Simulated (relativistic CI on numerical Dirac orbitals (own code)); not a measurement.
**Fm LXI (Fm⁶⁰⁺): levels and lines**

The task is the spectrum of Fm⁶⁰⁺: levels, purity of their labels, lifetimes and lines; runs with one setting changed show what the result hangs on.

Program: relativistic CI on numerical Dirac orbitals (own code) version 4. Level of theory: Dirac-Coulomb-Breit CI, KLI orbitals optimised for each configuration, model QED (radiative potential, 1s self-energy scaled to tabulated hydrogen-like ionisation energies). These are calculated values, not measurements, unless marked.

## (1) Starting point

- ion: Fm⁶⁰⁺ (Fm LXI)
- nuclear charge: 100
- electrons: 40
- isotope: A = 257
- first configuration typed: [Kr] 4d4

Outer shells as boxes (Hund's rule):

first configuration typed
```
[Kr] core
4d [↑ ][↑ ][↑ ][↑ ][  ]
```

## (2) Base run

Settings, as recorded:

```ini
atom Fm  Z=100  charge=60  electrons=40
nucleus A=257  rms_radius_fm=5.8852
hamiltonian dirac-coulomb  breit=on  qed=on  c_scale=1
orbitals kli  potential=per-configuration
slater_scale 1
correlation none
mixing on
configurations
  [Kr] 4d4
  [Kr] 4d3 4f
  [Ar] 3d10 4s2 4p5 4d5
  [Ar] 3d10 4s2 4p5 4d4 4f
  [Ar] 3d10 4s 4p6 4d5
  [Ar] 3d10 4s 4p6 4d4 4f
  [Kr] 4d2 4f 5s
  [Kr] 4d3 5s
  [Kr] 4d3 5p
  [Kr] 4d3 5d
  [Ar] 3d10 4s2 4p5 4d4 5s
  [Kr] 4d3 5f
  [Ar] 3d10 4p6 4d5 4f
  [Ar] 3d10 4s 4p6 4d3 4f 5s
  [Kr] 4d2 5s 5p
  [Kr] 4d3 6s
  [Kr] 4d3 6p
  [Kr] 4d3 6f
  [Kr] 4d3 7p
  [Ar] 3d10 4p6 4d6
  [Ar] 3d10 4p5 4d7
  [Ar] 3d10 4p5 4d6 4f
  [Kr] 4d2 5s2
  [Kr] 4d 4f 5s2
  [Ar] 3d10 4s2 4p5 4d2 4f 5s2
  [Ar] 3d10 4s 4p6 4d2 4f 5s2
end
```

Command:

```sh
python run_levels.py task.json out
```

One command runs all members of the session, one after another, from task.json.

Main fields of the result record, rounded:

```text
{
  "status": "converged",
  "levels [i, E_cm, J2, conf, term, w_term, jj, w_jj, g, tau_s, A_per_gI_MHz, B_per_Q_MHz]": [
    [0, 0, 0, "4s2 4p6 4d4", "3P", 0.6115, "4d3/2^4", 0.9909, "-", "-", "-", "-"],
    [1, 669785.7, 2, "4s2 4p6 4d4", "5D", 0.5277, "4d3/2^3 4d5/2", 0.9912, 1.492, 1.452e-07, -1.018e+04, 1.506e+04],
    [2, 731929.67, 8, "4s2 4p6 4d4", "3F", 0.2686, "4d3/2^3 4d5/2", 0.9908, 1.049, "-", 5.872e+04, -2322],
    [3, 753277.99, 4, "4s2 4p6 4d4", "5D", 0.2333, "4d3/2^3 4d5/2", 0.9822, 1.169, 5.574e-05, 4.044e+04, 6.866e+04],
    [4, 766489.54, 6, "4s2 4p6 4d4", "3F", 0.3156, "4d3/2^3 4d5/2", 0.9852, 1.089, 0.003425, 5.337e+04, 5.419e+04],
    [5, 1382590, 4, "4s2 4p6 4d4", "5D", 0.6061, "4d3/2^2 4d5/2^2", 0.9847, 1.345, 8.878e-08, 8025, 3.009e+04],
    [6, 1386808.2, 0, "4s2 4p6 4d4", "5D", 0.6727, "4d3/2^2 4d5/2^2", 0.9892, "-", 6.821e-08, "-", "-"],
    [7, 1401860.9, 8, "4s2 4p6 4d4", "3H", 0.404, "4d3/2^2 4d5/2^2", 0.9901, 1.13, 1.444e-07, 4.661e+04, -2.808e+04],
    [8, 1410215.1, 6, "4s2 4p6 4d4", "5D", 0.4685, "4d3/2^2 4d5/2^2", 0.9814, 1.193, 1.452e-07, 3.536e+04, 1.053e+04],
    [9, 1428224.8, 10, "4s2 4p6 4d4", "3H", 0.6502, "4d3/2^2 4d5/2^2", 0.9932, 1.081, 3.044e-07, 5.239e+04, 4.615e+04],
    [10, 1444636.1, 12, "4s2 4p6 4d4", "1I", 0.5648, "4d3/2^2 4d5/2^2", 0.9924, 1.062, 0.0003534, 5.622e+04, 6.002e+04],
    [11, 1459411, 2, "4s2 4p6 4d4", "3D", 0.465, "4d3/2^2 4d5/2^2", 0.9858, 1.022, 1.643e-07, 6.538e+04, 1.184e+04],
    [12, 1469024.4, 6, "4s2 4p6 4d4", "3F", 0.4472, "4d3/2^2 4d5/2^2", 0.9891, 1.039, 2.376e-07, 6.195e+04, 8774],
    [13, 1477004.2, 8, "4s2 4p6 4d4", "3G", 0.4981, "4d3/2^2 4d5/2^2", 0.9897, 1.03, 7.723e-07, 6.043e+04, -9256],
    [14, 1487047, 4, "4s2 4p6 4d4", "3F", 0.3423, "4d3/2^2 4d5/2^2", 0.9879, 1.061, 4.936e-07, 5.615e+04, 3.196e+04],
    [15, 1555846.1, 4, "4s2 4p6 4d4", "3F", 0.5409, "4d3/2^2 4d5/2^2", 0.9892, 0.9631, 1.464e-07, 7.361e+04, -1.268e+04],
    [16, 1576607.1, 8, "4s2 4p6 4d4", "3F", 0.6377, "4d3/2^2 4d5/2^2", 0.9894, 1.168, 5.332e-07, 4.038e+04, 8.999e+04],
    [17, 1648978, 4, "4s2 4p6 4d4", "1D", 0.5324, "4d3/2^2 4d5/2^2", 0.9828, 1.069, 2.883e-06, 5.715e+04, -4.186e+04],
    [18, 1745102.4, 0, "4s2 4p6 4d4", "1S", 0.5871, "4d3/2^2 4d5/2^2", 0.9721, "-", 6.498e-07, "-", "-"],
    [19, 2119514.1, 8, "4s2 4p6 4d4", "5D", 0.4346, "4d3/2 4d5/2^3", 0.9866, 1.182, 7.514e-08, 3.644e+04, -6.157e+04],
    [20, 2125569.9, 6, "4s2 4p6 4d4", "5D", 0.3805, "4d3/2 4d5/2^3", 0.9875, 1.238, 6.789e-08, 2.489e+04, 1.051e+04],
    [21, 2153936.5, 2, "4s2 4p6 4d4", "3D", 0.4192, "4d3/2 4d5/2^3", 0.9887, 1.069, 5.682e-08, 4.704e+04, 1.98e+04],
    [22, 2159869.9, 10, "4s2 4p6 4d4", "3G", 0.6502, "4d3/2 4d5/2^3", 0.9932, 1.133, 1.341e-07, 4.515e+04, -3.757e+04],
    [23, 2162359.5, 12, "4s2 4p6 4d4", "3H", 0.5649, "4d3/2 4d5/2^3", 0.9924, 1.085, 1.643e-07, 5.141e+04, 7.695e+04],
    [24, 2204341.1, 4, "4s2 4p6 4d4", "3F", 0.4456, "4d3/2 4d5/2^3", 0.9862, 1.047, 8.986e-08, 5.961e+04, 4.27e+04],
    "... 375 more rows left out ..."
  ],
  "lines, the strongest and those to the lowest levels [upper, lower, type, S_au, A_per_s, branching]": [
    [1, 0, "M1", 2.549, 6.887e+06, 1],
    [3, 0, "E2", 0.002222, 1.207e+04, 0.6728],
    [3, 1, "M1", 1.869, 5870, 0.3272],
    [5, 1, "M1", 4.731, 9.243e+06, 0.8206],
    [6, 1, "M1", 1.474, 1.466e+07, 1],
    [7, 2, "M1", 6.899, 6.217e+06, 0.8978],
    [9, 2, "M1", 3.963, 3.281e+06, 0.9988],
    [10, 2, "E2", 0.001769, 2802, 0.9901],
    [12, 2, "M1", 2.019, 3.115e+06, 0.7401],
    [14, 1, "M1", 0.06446, 1.898e+05, 0.0937],
    [17, 1, "M1", 0.002001, 1.014e+04, 0.02922],
    [18, 1, "M1", 0.04175, 1.4e+06, 0.91],
    [137, 2, "E1", 0.764, 6.453e+12, 0.9976],
    [266, 10, "E1", 0.6537, 3.912e+12, 0.9983],
    [271, 9, "E1", 0.5326, 3.774e+12, 0.5667],
    [271, 10, "E1", 0.4123, 2.882e+12, 0.4327],
    [274, 8, "E1", 0.3104, 4.174e+12, 0.5493],
    [276, 12, "E1", 0.3433, 3.459e+12, 0.5622],
    [279, 13, "E1", 0.3607, 2.976e+12, 0.4736],
    [287, 16, "E1", 0.4264, 3.309e+12, 0.6324],
    [291, 16, "E1", 0.4101, 3.931e+12, 0.7289],
    [295, 16, "E1", 0.372, 4.666e+12, 0.8107],
    [341, 23, "E1", 0.5339, 3.315e+12, 0.8675],
    [350, 23, "E1", 0.4969, 2.725e+12, 1],
    [352, 22, "E1", 0.4048, 2.593e+12, 0.5979],
    [353, 22, "E1", 0.3526, 2.682e+12, 0.5688],
    [370, 29, "E1", 0.5301, 3.953e+12, 0.9587],
    [381, 33, "E1", 0.5516, 2.78e+12, 0.9961]
  ],
  "n_levels_all": 8893,
  "total_energy [Ha]": -31895.271212,
  "configurations [conf, odd, states, E_av_cm, breit_Ha, qed_Ha, corr_Ha]": [
    ["4s2 4p6 4d4", 0, 210, 1.8067e+06, 49.49, 36.67, "-"],
    ["4s2 4p6 4d3 4f", 1, 1680, 4.76823e+06, 49.4, 36.66, "-"],
    ["4s2 4p5 4d5", 1, 1512, 5.73026e+06, 49.36, 36.63, "-"],
    ["4s2 4p5 4d4 4f", 0, 17640, 8.66249e+06, 49.27, 36.63, "-"],
    ["4s 4p6 4d5", 0, 504, 9.82217e+06, 49.38, 36.49, "-"],
    ["4s 4p6 4d4 4f", 1, 5880, 1.2756e+07, 49.29, 36.49, "-"],
    ["4s2 4p6 4d2 4f 5s", 1, 1260, 1.37547e+07, 49.39, 36.75, "-"],
    ["4s2 4p6 4d3 5s", 0, 240, 1.08015e+07, 49.47, 36.75, "-"],
    ["4s2 4p6 4d3 5p", 1, 720, 1.26145e+07, 49.48, 36.69, "-"],
    ["4s2 4p6 4d3 5d", 0, 1200, 1.44286e+07, 49.42, 36.67, "-"],
    ["4s2 4p5 4d4 5s", 1, 2520, 1.47043e+07, 49.34, 36.71, "-"],
    ["4s2 4p6 4d3 5f", 1, 1680, 1.57604e+07, 49.38, 36.67, "-"],
    ["4p6 4d5 4f", 1, 3528, 2.08017e+07, 49.19, 36.31, "-"],
    ["4s 4p6 4d3 4f 5s", 1, 6720, 2.17505e+07, 49.28, 36.57, "-"],
    "... 12 more rows left out ..."
  ],
  "radial 4s2 4p6 4d4 [Ha, bohr]": {"<r^-3>(4d)": 666.05, "<r^1>(4d)": 0.27351, "<r^2>(4d)": 0.085735, "<r^4>(4d)": 0.010717, "F2(4d,4d)": 1.6544, "F4(4d,4d)": 1.1273, "zeta(4d)": 1.3168},
  "radial 4s2 4p6 4d3 4f [Ha, bohr]": {"<r^-3>(4d)": 665.2, "<r^1>(4d)": 0.27369, "<r^2>(4d)": 0.085843, "<r^4>(4d)": 0.010744, "F2(4d,4d)": 1.6536, "F4(4d,4d)": 1.1267, "zeta(4d)": 1.3156, "<r^-3>(4f)": 157.01, "<r^1>(4f)": 0.2499, "<r^2>(4f)": 0.070351, "<r^4>(4f)": 0.007598, "<r^6>(4f)": 0.0011673, "F2(4d,4f)": 1.6762, "F4(4d,4f)": 1.0844, "G1(4d,4f)": 1.6005, "G3(4d,4f)": 1.1387, "G5(4d,4f)": 0.84751, "zeta(4f)": 0.28607},
  "ionisation_energy [eV]": 3986.26
}
```

It took 11 s on 1 thread of Arm Neoverse V2, shared host.

The same levels in spectroscopic notation (° marks odd parity):

```csv
level,energy (eV),LS purity (%),jj purity (%),radiative lifetime (s)
4d4 [4d3/2^4] J=0,0.00,61,99,-
4d4 [4d3/2^3 4d5/2] J=1,83.04,53,99,1.5e-07
4d4 [4d3/2^3 4d5/2] J=4,90.75,27,99,-
4d4 [4d3/2^3 4d5/2] J=2,93.39,23,98,5.6e-05
4d4 [4d3/2^3 4d5/2] J=3,95.03,32,99,0.0034
4d4 [4d3/2^2 4d5/2^2] J=2,171.42,61,98,8.9e-08
4d4 [4d3/2^2 4d5/2^2] J=0,171.94,67,99,6.8e-08
4d4 [4d3/2^2 4d5/2^2] J=4,173.81,40,99,1.4e-07
4d4 [4d3/2^2 4d5/2^2] J=3,174.84,47,98,1.5e-07
4d4 [4d3/2^2 4d5/2^2] J=5,177.08,65,99,3e-07
4d4 [4d3/2^2 4d5/2^2] J=6,179.11,56,99,0.00035
4d4 [4d3/2^2 4d5/2^2] J=1,180.94,46,99,1.6e-07
4d4 [4d3/2^2 4d5/2^2] J=3 (ii),182.14,45,99,2.4e-07
4d4 [4d3/2^2 4d5/2^2] J=4 (ii),183.13,50,99,7.7e-07
```

Where the configurations lie:

| configuration | levels among the lowest 60 | parity | lowest (eV) | highest (eV) |
| --- | --- | --- | --- | --- |
| 4d4 | 34 | even | 0.00 | 380.78 |
| 4p5 4d5 | 19 | odd | 354.39 | 453.48 |
| 4d3 4f | 7 | odd | 395.37 | 449.14 |

The strongest allowed lines among the lowest 400 of 8893 levels, ranked by gA:

| upper | lower | wavelength (nm) | A (1/s) |
| --- | --- | --- | --- |
| 4d3 4f [4d3/2^2 4d5/2 4f5/2] J=5° (iv) | 4d4 [4d3/2^3 4d5/2] J=4 | 2.794 | 6.45e+12 |
| 4d3 4f 3I°7 (iii) | 4d4 [4d3/2^2 4d5/2^2] J=6 | 2.826 | 3.91e+12 |
| 4d3 4f [4d3/2 4d5/2^2 4f5/2] J=6° (iv) | 4d4 [4d3/2^2 4d5/2^2] J=5 | 2.802 | 3.77e+12 |
| 4d3 4f [4d5/2^3 4f5/2] J=5° (ii) | 4d4 [4d3/2 4d5/2^3] J=4 (ii) | 2.912 | 3.95e+12 |
| 4d3 4f 3I°7 + 1K° (v) | 4d4 [4d3/2 4d5/2^3] J=6 | 2.910 | 2.72e+12 |
| 4d3 4f [4d3/2 4d5/2^2 4f5/2] J=6° (iv) | 4d4 [4d3/2^2 4d5/2^2] J=6 | 2.815 | 2.88e+12 |
| 4p5 4d5 [4p3/2^3 4d3/2 4d5/2^4] J=5° (iii) | 4d4 [4d3/2 4d5/2^3] J=6 | 3.096 | 3.32e+12 |
| 4d3 4f [4d3/2 4d5/2^2 4f5/2] J=5° (vi) | 4d4 [4d3/2^2 4d5/2^2] J=4 (iii) | 2.874 | 3.31e+12 |
| 4d3 4f 3F°4 + 1G° (vii) | 4d4 [4d3/2^2 4d5/2^2] J=4 (iii) | 2.864 | 3.93e+12 |
| 4d3 4f [4d5/2^3 4f5/2] J=6° | 4d4 [4d3/2 4d5/2^3] J=5 | 2.898 | 2.59e+12 |

## (3) The first configuration alone

Settings, as recorded:

```ini
atom Fm  Z=100  charge=60  electrons=40
nucleus A=257  rms_radius_fm=5.8852
hamiltonian dirac-coulomb  breit=on  qed=on  c_scale=1
orbitals kli  potential=per-configuration
slater_scale 1
correlation none
mixing on
configurations
  [Kr] 4d4
end
```

Main fields:

```text
{
  "status": "converged",
  "levels [i, E_cm, J2, conf, term, w_term, w_jj]": [
    [0, 0, 0, "4d4", "3P", 0.6158, 0.9969],
    [1, 671561.67, 2, "4d4", "5D", 0.5286, 0.9974],
    [2, 736228.93, 8, "4d4", "3F", 0.2711, 0.997],
    [3, 755845.2, 4, "4d4", "5D", 0.234, 0.9883],
    [4, 770420.77, 6, "4d4", "3F", 0.3196, 0.9913],
    [5, 1385793.1, 4, "4d4", "5D", 0.6091, 0.991],
    [6, 1389299.3, 0, "4d4", "5D", 0.6799, 0.9952],
    [7, 1406855.9, 8, "4d4", "3H", 0.4065, 0.9963],
    [8, 1415422, 6, "4d4", "5D", 0.4727, 0.9874],
    [9, 1435032, 10, "4d4", "3H", 0.6544, 0.9998],
    [10, 1452537.6, 12, "4d4", "1I", 0.5672, 0.9989],
    [11, 1463202.7, 2, "4d4", "3D", 0.4656, 0.9917],
    [12, 1474305.1, 6, "4d4", "3F", 0.4494, 0.9954],
    [13, 1483174.1, 8, "4d4", "3G", 0.5027, 0.996],
    [14, 1491025.3, 4, "4d4", "3F", 0.3436, 0.9939],
    [15, 1554184.3, 4, "4d4", "3F", 0.5539, 0.9943],
    "... 18 more rows left out ..."
  ],
  "n_levels_all": 34,
  "total_energy [Ha]": -31895.091744,
  "configurations [conf, odd, states, E_av_cm, breit_Ha, qed_Ha, corr_Ha]": [
    ["4d4", 0, 210, 1.76731e+06, 49.49, 36.67, "-"]
  ]
}
```

Run time: 0.057 s. Hardware: 1 thread of Arm Neoverse V2, shared host.

How the levels moved (eV, from the main run's lowest level):

| level | main run | shift |
| --- | --- | --- |
| 4d4 [4d3/2^3 4d5/2] J=1 | 83.04 | +0.22 |
| 4d4 [4d3/2^3 4d5/2] J=4 | 90.75 | +0.53 |
| 4d4 [4d3/2^3 4d5/2] J=2 | 93.39 | +0.32 |
| 4d4 [4d3/2^3 4d5/2] J=3 | 95.03 | +0.49 |
| 4d4 [4d3/2^2 4d5/2^2] J=2 | 171.42 | +0.40 |
| 4d4 [4d3/2^2 4d5/2^2] J=0 | 171.94 | +0.31 |
| 4d4 [4d3/2^2 4d5/2^2] J=4 | 173.81 | +0.62 |
| 4d4 [4d3/2^2 4d5/2^2] J=3 | 174.84 | +0.65 |
| 4d4 [4d3/2^2 4d5/2^2] J=5 | 177.08 | +0.84 |
| 4d4 [4d3/2^2 4d5/2^2] J=6 | 179.11 | +0.98 |
| 4d4 [4d3/2^2 4d5/2^2] J=1 | 180.94 | +0.47 |
| 4d4 [4d3/2^2 4d5/2^2] J=3 (ii) | 182.14 | +0.65 |

## (4) Non-relativistic limit (c × 1000)

Settings, as recorded:

```ini
atom Fm  Z=100  charge=60  electrons=40
nucleus A=257  rms_radius_fm=5.8852
hamiltonian dirac-coulomb  breit=off  qed=off  c_scale=1000
orbitals kli  potential=per-configuration
slater_scale 1
correlation none
mixing on
configurations
  [Kr] 4d4
  [Kr] 4d3 4f
  [Ar] 3d10 4s2 4p5 4d5
  [Ar] 3d10 4s2 4p5 4d4 4f
  [Ar] 3d10 4s 4p6 4d5
  [Ar] 3d10 4s 4p6 4d4 4f
  [Kr] 4d2 4f 5s
  [Kr] 4d3 5s
  [Kr] 4d3 5p
  [Kr] 4d3 5d
  [Ar] 3d10 4s2 4p5 4d4 5s
  [Kr] 4d3 5f
  [Ar] 3d10 4p6 4d5 4f
  [Ar] 3d10 4s 4p6 4d3 4f 5s
  [Kr] 4d2 5s 5p
  [Kr] 4d3 6s
  [Kr] 4d3 6p
  [Kr] 4d3 6f
  [Kr] 4d3 7p
  [Ar] 3d10 4p6 4d6
  [Ar] 3d10 4p5 4d7
  [Ar] 3d10 4p5 4d6 4f
  [Kr] 4d2 5s2
  [Kr] 4d 4f 5s2
  [Ar] 3d10 4s2 4p5 4d2 4f 5s2
  [Ar] 3d10 4s 4p6 4d2 4f 5s2
end
```

Main fields:

```text
{
  "status": "converged",
  "levels [i, E_cm, J2, conf, term, w_term, w_jj]": [
    [0, 0, 0, "4s2 4p6 4d4", "5D", 0.9886, 0.6802],
    [1, 0.069520376, 2, "4s2 4p6 4d4", "5D", 0.9886, 0.4746],
    [2, 0.20857071, 4, "4s2 4p6 4d4", "5D", 0.9886, 0.6525],
    [3, 0.41712225, 6, "4s2 4p6 4d4", "5D", 0.9886, 0.4745],
    [4, 0.69520056, 8, "4s2 4p6 4d4", "5D", 0.9886, 0.4587],
    [5, 94157.363, 8, "4s2 4p6 4d4", "3H", 0.9889, 0.4246],
    [6, 94157.503, 10, "4s2 4p6 4d4", "3H", 0.9889, 0.6329],
    [7, 94157.67, 12, "4s2 4p6 4d4", "3H", 0.9889, 0.5933],
    [8, 112105.3, 4, "4s2 4p6 4d4", "3F", 0.9889, 0.4763],
    [9, 112105.37, 6, "4s2 4p6 4d4", "3F", 0.9889, 0.4626],
    [10, 112105.46, 8, "4s2 4p6 4d4", "3F", 0.9889, 0.3409],
    [11, 115458.15, 0, "4s2 4p6 4d4", "3P", 0.9898, 0.5585],
    [12, 115458.55, 2, "4s2 4p6 4d4", "3P", 0.9898, 0.4654],
    [13, 115459.36, 4, "4s2 4p6 4d4", "3P", 0.9898, 0.3528],
    [14, 116185.41, 6, "4s2 4p6 4d4", "3G", 0.9881, 0.5082],
    [15, 116185.58, 8, "4s2 4p6 4d4", "3G", 0.9881, 0.4585],
    "... 384 more rows left out ..."
  ],
  "n_levels_all": 8893,
  "total_energy [Ha]": -28408.390697,
  "configurations [conf, odd, states, E_av_cm, breit_Ha, qed_Ha, corr_Ha]": [
    ["4s2 4p6 4d4", 0, 210, 200465, 0, 0, "-"],
    ["4s2 4p6 4d3 4f", 1, 1680, 2.70891e+06, 0, 0, "-"],
    ["4s2 4p5 4d5", 1, 1512, 2.27671e+06, 0, 0, "-"],
    ["4s2 4p5 4d4 4f", 0, 17640, 4.76048e+06, 0, 0, "-"],
    ["4s 4p6 4d5", 0, 504, 3.52654e+06, 0, 0, "-"],
    ["4s 4p6 4d4 4f", 1, 5880, 6.01686e+06, 0, 0, "-"],
    ["4s2 4p6 4d2 4f 5s", 1, 1260, 1.3695e+07, 0, 0, "-"],
    ["4s2 4p6 4d3 5s", 0, 240, 1.12008e+07, 0, 0, "-"],
    ["4s2 4p6 4d3 5p", 1, 720, 1.17773e+07, 0, 0, "-"],
    ["4s2 4p6 4d3 5d", 0, 1200, 1.27729e+07, 0, 0, "-"],
    ["4s2 4p5 4d4 5s", 1, 2520, 1.32473e+07, 0, 0, "-"],
    ["4s2 4p6 4d3 5f", 1, 1680, 1.39019e+07, 0, 0, "-"],
    ["4p6 4d5 4f", 1, 3528, 9.37432e+06, 0, 0, "-"],
    ["4s 4p6 4d3 4f 5s", 1, 6720, 1.6987e+07, 0, 0, "-"],
    "... 12 more rows left out ..."
  ]
}
```

Wall time 8.3 s (1 thread of Arm Neoverse V2, shared host).

Shifts of the excitation energies against the main run, counted from its lowest level (eV): (levels that can't be paired are left out)

```
                    level  main run    shift
  4d4 [4d3/2^3 4d5/2] J=1     83.04   -83.04
  4d4 [4d3/2^3 4d5/2] J=2     93.39   -93.39
4d4 [4d3/2^2 4d5/2^2] J=4    173.81  -162.13
4d4 [4d3/2^2 4d5/2^2] J=5    177.08  -165.40
```

## (5) The runs side by side

| run | time | mean size of shift, levels followed (cm⁻¹) | lowest level | ionisation energy (eV) |
| --- | --- | --- | --- | --- |
| main run | 11 s | 0 | 4d4 [4d3/2^4] J=0 | 3986.3 |
| the first configuration alone | 0.057 s | 4354 | 4d4 [4d3/2^4] J=0 | - |
| non-relativistic limit (c × 1000) | 8.3 s | 1016209 | 4d4 5D0 | - |

The tabulated theoretical ionisation energy (NIST) is 3986 eV.

## (6) Results

```
                                                                         quantity                                       value
                                                                     lowest level                           4d4 [4d3/2^4] J=0
                                                                 first excitation        4d4 [4d3/2^3 4d5/2] J=1, 669786 cm⁻¹
                                                 lowest level of the other parity     4p5 4d5 [4p3/2^3 4d5/2] J=4°, 354.39 eV
                                                              levels in the model                                        8893
fastest E1 line (by rate) to the lowest level among the lowest 400 of 8893 levels  2.760 nm, from 4d3 4f [4d3/2^3 4f5/2] J=1°
                                                                ionisation energy                                   3986.3 eV
                                  ionisation energy, tabulated theoretical (NIST)                                     3986 eV
```

In words: 4d4 [4d3/2^4] J=0 comes out lowest; its LS label holds 61 % and its jj label 99 %; over the low levels the means are 47 and 99 %, so jj coupling describes them better. The ionisation energy agrees with the tabulated theoretical value within its uncertainty of 10 eV. The largest mover is «non-relativistic limit (c × 1000)» (1016209 cm⁻¹ on average). NIST names this ground level 5D0; the leading computed term differs because terms mix. Lifetimes count radiative decay inside the model alone.
